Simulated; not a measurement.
# Ir3Rh2: a closer look at a trial structure, part 2 of 2

This session takes a relaxed cell of Ir3Rh2 and sets out to compute bands, density of states and charges, tighten the relaxation and test it by its phonons.

DFT PBE, scalar-relativistic, plane waves, PAW. Earlier steps stand in the parts before.

## 5. Force constants and dispersion

input.yaml reads:

```yaml
crystal:
  lattice:
    - [2.7429200623, 0.0, 0.0]
    - [-1.3714600311, 2.3754384545, 0.0]
    - [0.0, 0.0, 22.1379796685]
  atoms:
    - { symbol: Ir, position: [0.3333333333, 0.6666666667, 0.6508165069] }
    - { symbol: Ir, position: [0.3333333333, 0.6666666667, 0.0499376211] }
    - { symbol: Ir, position: [0.3333333333, 0.6666666667, 0.4495215051] }
    - { symbol: Ir, position: [0.6666666667, 0.3333333333, 0.9500623789] }
    - { symbol: Ir, position: [0.6666666667, 0.3333333333, 0.3491834931] }
    - { symbol: Ir, position: [0.6666666667, 0.3333333333, 0.5504784949] }
    - { symbol: Rh, position: [0.3333333333, 0.6666666667, 0.8504108306] }
    - { symbol: Rh, position: [0.3333333333, 0.6666666667, 0.2495774534] }
    - { symbol: Rh, position: [0.6666666667, 0.3333333333, 0.7504225466] }
    - { symbol: Rh, position: [0.6666666667, 0.3333333333, 0.1495891694] }
basis:
  ecutwfc: 420
kpoints:
  mp_grid: { grid: [18, 18, 2] }
hamiltonian:
  xc: pbe
scf:
  occupations: { method: fermi_dirac, width: 0.15 }
output:
  eigenvalues: true
phonons:
  method: dfpt
  eigenvectors: true
  qmesh: [3, 3, 1]
  temperatures: { t_max: 1000, t_step: 100 }
  qpath:
    path:
      - [[0.0, 0.0, 0.0], [0.5, 0.0, 0.0], [0.33333333, 0.33333333, 0.0], [0.0, 0.0, 0.0], [0.0, 0.0, 0.5], [0.5, 0.0, 0.5], [0.33333333, 0.33333333, 0.5], [0.0, 0.0, 0.5]]
      - [[0.5, 0.0, 0.5], [0.5, 0.0, 0.0]]
      - [[0.33333333, 0.33333333, 0.5], [0.33333333, 0.33333333, 0.0]]
    npoints: 8
```

Started as:

```bash
$ dft run input.yaml --threads 4 --pin off --max-ram 8192MiB --backend cpu --events-out ev --progress --plain --runs-dir out
```

Output:

```text
Warning: RAYON_NUM_THREADS=4 ignored (pool sized by the plan → 4); use --threads N
band count auto-derived: 103 (N_el = 170.0; filled up to band 85; 102 by the electrons, moments and atoms)
Engine: dft, x86_64-unknown-linux-gnu
Pseudopotentials: kind: paw
Pseudopotential: Ir, paw, valence charge 17, recommended cutoff 420 eV (normal), Ir.paw
Pseudopotential: Rh, paw, valence charge 17, recommended cutoff 420 eV (normal), Rh.paw
Functional definition: PBE
  parameter kappa = 0.804
  parameter beta = 0.06672455060314922
  exchange = pbe_x(kappa = kappa, mu = beta*pi^2/3)
  correlation = pbe_c(beta = beta)
Crystal: 10 atoms, lattice volume = 144.243 Å³
Basis set: ecut = 420 eV, 2827 PW (Γ), exchange–correlation on 40×40×300 points (8 copies of the dense FFT grid, shifted against one another)
Bands: 103, of which v1, the nominal top of the filled ones, is band 85 counted from 1 (84 counted from 0)
Symmetry: 12 space group operations
k-points: 74 of 648
Non-local potential: Ir, projectors of the file, l = 0: 3, l = 1: 2, l = 2: 2, l = 3: 1
Non-local potential: Rh, projectors of the file, l = 0: 3, l = 1: 2, l = 2: 2, l = 3: 1
PAW form: soft (Blöchl's): semilocal exchange-correlation on the pseudo side does not see the compensation charge
PAW one-centre angular grid: Ir, 590 points (default); XC on 64 Gauss nodes
PAW one-centre angular grid: Rh, 590 points (default); XC on 64 Gauss nodes
Initial density: superposition of atomic densities (neutral atoms: chi_scale 0, normalization atom), corrected by the library's trained network
Initial wavefunctions: pseudopotential atomic-orbital guess
Functional: x = pbe(κ = 0.804, μ = 0.2195149727645171), c = pbe(β = 0.06672455060314922)
SCF iter   1: F=—  HF=-97223.435278 eV  |F-HF|=—  |Δ(HF+E_count)|=         —  Δρ=9.55e-3  dr2=3.70e-1  ethr=1.77e-3  ⟨swp⟩=5.3  Hψ=24332  notcnv=0  defer=87
preconditioner: auto → Kerker (q_TF=auto, 2.804 Å⁻¹)  [metal: Δε(μ)=0.002 eV  Ē_g=6.813 eV  σ=0.150 eV  W_gap=0.00  n_scr=60 (ndim 8)  ℏωp=29.3 eV  f_vac=0.000  D(μ)=13.96/eV (n_scr^D=166)]
SCF iter   2: F=—  HF=-97223.445795 eV  |F-HF|=—  |Δ(HF+E_count)|=   1.05e-2  Δρ=5.25e-3  dr2=1.32e-1  ethr=2.18e-4  ⟨swp⟩=1.1  Hψ=8817  notcnv=0  defer=76
SCF iter   3: F=—  HF=-97223.449007 eV  |F-HF|=—  |Δ(HF+E_count)|=   3.21e-3  Δρ=6.15e-4  dr2=5.07e-3  ethr=7.74e-5  ⟨swp⟩=1.0  Hψ=7507  notcnv=0  defer=76
SCF iter   4: F=—  HF=-97223.448852 eV  |F-HF|=—  |Δ(HF+E_count)|=   1.55e-4  Δρ=2.26e-4  dr2=6.90e-4  ethr=2.98e-6  ⟨swp⟩=1.0  Hψ=7507  notcnv=0  defer=76
SCF iter   5: F=—  HF=-97223.448823 eV  |F-HF|=—  |Δ(HF+E_count)|=   2.87e-5  Δρ=6.95e-5  dr2=2.64e-5  ethr=4.06e-7  ⟨swp⟩=1.0  Hψ=7508  notcnv=0  defer=76
SCF iter   6: F=—  HF=-97223.448819 eV  |F-HF|=—  |Δ(HF+E_count)|=   3.97e-6  Δρ=1.69e-5  dr2=1.67e-6  ethr=1.55e-8  ⟨swp⟩=1.5  Hψ=7826  notcnv=0  defer=76
SCF iter   7: F=—  HF=-97223.448829 eV  |F-HF|=—  |Δ(HF+E_count)|=   9.59e-6  Δρ=5.98e-6  dr2=6.79e-8  ethr=9.84e-10  ⟨swp⟩=1.5  Hψ=7841  notcnv=0  defer=76
SCF iter   8: F=—  HF=-97223.448829 eV  |F-HF|=—  |Δ(HF+E_count)|=   1.02e-9  Δρ=1.37e-6  dr2=2.65e-8  ethr=4.00e-11  ⟨swp⟩=1.7  Hψ=8018  notcnv=0  defer=76
SCF iter   9: F=—  HF=-97223.448829 eV  |F-HF|=—  |Δ(HF+E_count)|=  2.91e-10  Δρ=7.35e-7  dr2=1.42e-9  ethr=1.56e-11  ⟨swp⟩=1.0  Hψ=7507  notcnv=0  defer=76
SCF iter  10: F=—  HF=-97223.448829 eV  |F-HF|=—  |Δ(HF+E_count)|=  4.37e-11  Δρ=2.28e-7  dr2=1.79e-10  ethr=1.00e-12  ⟨swp⟩=1.0  Hψ=7507  notcnv=0  defer=76
SCF iter  11: F=-97223.448829 eV  HF=-97223.448829 eV  |F-HF|=1.46e-11  |Δ(HF+E_count)|=  1.46e-11  Δρ=6.80e-8  dr2=8.61e-12  ethr=1.00e-12  ⟨swp⟩=8.1  Hψ=33172  notcnv=0
SCF 1 converged in 11 iterations: F = -97223.448829 eV  dr2 = 8.61e-12
phonons: the bands overlap, so this run is a metal and interpolates without the dipole-dipole term. If the crystal is really an insulator or semiconductor, its LO-TO splitting is missing
NSCF: frozen V_eff on 74 k-points
WARN: eigensolver did not converge (k=1): 1 band(s) unlocked after 20 sweeps at ethr=2.86e-12 eV (storage-precision floor; scheduled 1.00e-12 eV) (lowest unlocked band 102, counted from 0; max residual 6.07e-6 eV among the unlocked bands, 6.07e-6 eV over every band; other slots of this pass that fall short are told together in one closing line; warning suppressed until the next SCF loop or pass starts)
WARN: eigensolver did not converge in 11 slots of this pass, the one above among them; of largest residual over every band (k=51): 1 band(s) unlocked (lowest unlocked band 102, counted from 0; max residual 1.88e-5 eV among the unlocked bands, 1.88e-5 eV over every band); of lowest unlocked band (k=1): band 102
NSCF: frozen V_eff on 182 k-points
DFPT response loops at q = (0, 0, 0) (fractional): preconditioner auto → Kerker (q_TF=auto, 2.804 Å⁻¹) (partly filled bands, converged f_vac=0.000); β = 1.00, the filter's whole step (`scf.mixing.beta` (0.50) is not read by the response loops under this deck's `scf.mixing.preconditioner`; to damp them name `kerker` or `kerker_dos`, under which they read `scf.mixing.beta`, and type it under 1.00, their step now; both keys bind the ground state too); Broyden in place of MSR1
NSCF: frozen V_eff on 684 k-points
NSCF: frozen V_eff on 684 k-points
DFPT response loops at q = (0, 0.3333333333333333, 0) (fractional): mixed as the last ones told, above
phonons.qmesh, q = [0.0000, 0.3333, 0.0000]: its response loops start from zero, take more passes and end by a threshold: the memory limit or budget leaves too little room for the subspace of the ground state's own states beside the solves, or none could be made (phonons.method)
```

Wall time 79 min (4 threads of Intel Xeon at 2.50GHz (Skylake/Cascade Lake), shared host).

Time ran out before the run ended; nothing from it is used below.

## 6. Linear response at Γ

input.yaml: that of step 5 with these lines changed.

```diff
@@ -29,9 +29 @@
   eigenvectors: true
-  qmesh: [3, 3, 1]
-  temperatures: { t_max: 1000, t_step: 100 }
-  qpath:
-    path:
-      - [[0.0, 0.0, 0.0], [0.5, 0.0, 0.0], [0.33333333, 0.33333333, 0.0], [0.0, 0.0, 0.0], [0.0, 0.0, 0.5], [0.5, 0.0, 0.5], [0.33333333, 0.33333333, 0.5], [0.0, 0.0, 0.5]]
-      - [[0.5, 0.0, 0.5], [0.5, 0.0, 0.0]]
-      - [[0.33333333, 0.33333333, 0.5], [0.33333333, 0.33333333, 0.0]]
-    npoints: 8
```

Started as:

```bash
$ dft run input.yaml --threads 4 --pin off --max-ram 8192MiB --backend cpu --events-out ev --progress --plain --runs-dir out
```

Output:

```text
Warning: RAYON_NUM_THREADS=4 ignored (pool sized by the plan → 4); use --threads N
band count auto-derived: 103 (N_el = 170.0; filled up to band 85; 102 by the electrons, moments and atoms)
[... 9 set-up lines as earlier in the session ...]
Crystal: 10 atoms, lattice volume = 144.243 Å³
Basis set: ecut = 420 eV, 2827 PW (Γ), exchange–correlation on 40×40×300 points (8 copies of the dense FFT grid, shifted against one another)
Bands: 103, of which v1, the nominal top of the filled ones, is band 85 counted from 1 (84 counted from 0)
[... 1 set-up line as earlier in the session ...]
k-points: 182 of 648 (irreducible under 2 space group operations, time reversal used)
[... 8 set-up lines as earlier in the session ...]
SCF iter   1: F=—  HF=-97223.435467 eV  |F-HF|=—  |Δ(HF+E_count)|=         —  Δρ=9.55e-3  dr2=3.70e-1  ethr=1.77e-3  ⟨swp⟩=5.3  Hψ=59825  notcnv=0  defer=218
preconditioner: auto → Kerker (q_TF=auto, 2.804 Å⁻¹)  [metal: Δε(μ)=0.002 eV  Ē_g=6.813 eV  σ=0.150 eV  W_gap=0.00  n_scr=60 (ndim 8)  ℏωp=29.3 eV  f_vac=0.000  D(μ)=13.96/eV (n_scr^D=166)]
SCF iter   2: F=—  HF=-97223.445794 eV  |F-HF|=—  |Δ(HF+E_count)|=   1.03e-2  Δρ=5.25e-3  dr2=1.32e-1  ethr=2.18e-4  ⟨swp⟩=1.1  Hψ=21686  notcnv=0  defer=189
SCF iter   3: F=—  HF=-97223.449003 eV  |F-HF|=—  |Δ(HF+E_count)|=   3.21e-3  Δρ=6.09e-4  dr2=5.04e-3  ethr=7.75e-5  ⟨swp⟩=1.0  Hψ=18463  notcnv=0  defer=189
SCF iter   4: F=—  HF=-97223.448846 eV  |F-HF|=—  |Δ(HF+E_count)|=   1.58e-4  Δρ=2.22e-4  dr2=6.72e-4  ethr=2.96e-6  ⟨swp⟩=1.0  Hψ=18463  notcnv=0  defer=189
SCF iter   5: F=—  HF=-97223.448819 eV  |F-HF|=—  |Δ(HF+E_count)|=   2.62e-5  Δρ=6.85e-5  dr2=2.54e-5  ethr=3.95e-7  ⟨swp⟩=1.0  Hψ=18467  notcnv=0  defer=189
SCF iter   6: F=—  HF=-97223.448821 eV  |F-HF|=—  |Δ(HF+E_count)|=   1.70e-6  Δρ=1.66e-5  dr2=1.62e-6  ethr=1.49e-8  ⟨swp⟩=1.5  Hψ=19167  notcnv=0  defer=189
SCF iter   7: F=—  HF=-97223.448829 eV  |F-HF|=—  |Δ(HF+E_count)|=   7.93e-6  Δρ=5.97e-6  dr2=6.60e-8  ethr=9.56e-10  ⟨swp⟩=1.5  Hψ=19242  notcnv=0  defer=189
SCF iter   8: F=—  HF=-97223.448829 eV  |F-HF|=—  |Δ(HF+E_count)|=   1.09e-9  Δρ=1.39e-6  dr2=2.69e-8  ethr=3.88e-11  ⟨swp⟩=1.7  Hψ=19998  notcnv=0  defer=189
SCF iter   9: F=—  HF=-97223.448829 eV  |F-HF|=—  |Δ(HF+E_count)|=  2.76e-10  Δρ=7.35e-7  dr2=1.41e-9  ethr=1.58e-11  ⟨swp⟩=1.0  Hψ=18463  notcnv=0  defer=189
SCF iter  10: F=—  HF=-97223.448829 eV  |F-HF|=—  |Δ(HF+E_count)|=  2.91e-11  Δρ=2.28e-7  dr2=1.88e-10  ethr=1.00e-12  ⟨swp⟩=1.0  Hψ=18463  notcnv=0  defer=189
SCF iter  11: F=-97223.448829 eV  HF=-97223.448829 eV  |F-HF|=2.91e-11  |Δ(HF+E_count)|=  1.46e-11  Δρ=6.82e-8  dr2=8.67e-12  ethr=1.00e-12  ⟨swp⟩=8.3  Hψ=81584  notcnv=0
SCF 1 converged in 11 iterations: F = -97223.448829 eV  dr2 = 8.67e-12
DFPT response loops at Γ: preconditioner auto → Kerker (q_TF=auto, 2.804 Å⁻¹) (partly filled bands, converged f_vac=0.000); β = 1.00, the filter's whole step (`scf.mixing.beta` (0.50) is not read by the response loops under this deck's `scf.mixing.preconditioner`; to damp them name `kerker` or `kerker_dos`, under which they read `scf.mixing.beta`, and type it under 1.00, their step now; both keys bind the ground state too); Broyden in place of MSR1
the response loops of the zone centre start from zero, take more passes and end by a threshold: the memory limit or budget leaves too little room for the subspace of the ground state's own states beside the solves, or none could be made (phonons.method)
```

It took 26 min on 4 threads of Intel Xeon at 2.50GHz (Skylake/Cascade Lake), shared host.

Time ran out before the run ended; nothing from it is used below.

## 7. Summary of results

What follows sums up all 2 parts.

```
                 quantity                          value
                      gap                   none (metal)
states at the Fermi level          14.16 per eV per cell
            Bader charges  Ir -0.03 to +0.00, Rh +0.03 e
```

**Reading.** Bands cross the Fermi level: a metal at this level of theory. Of the projected weight within 0.25 eV of the Fermi level, the largest part is Ir 5d (50 %) and Rh 4d (48 %). Spin-orbit coupling is left out, which matters for the bands of Ir.
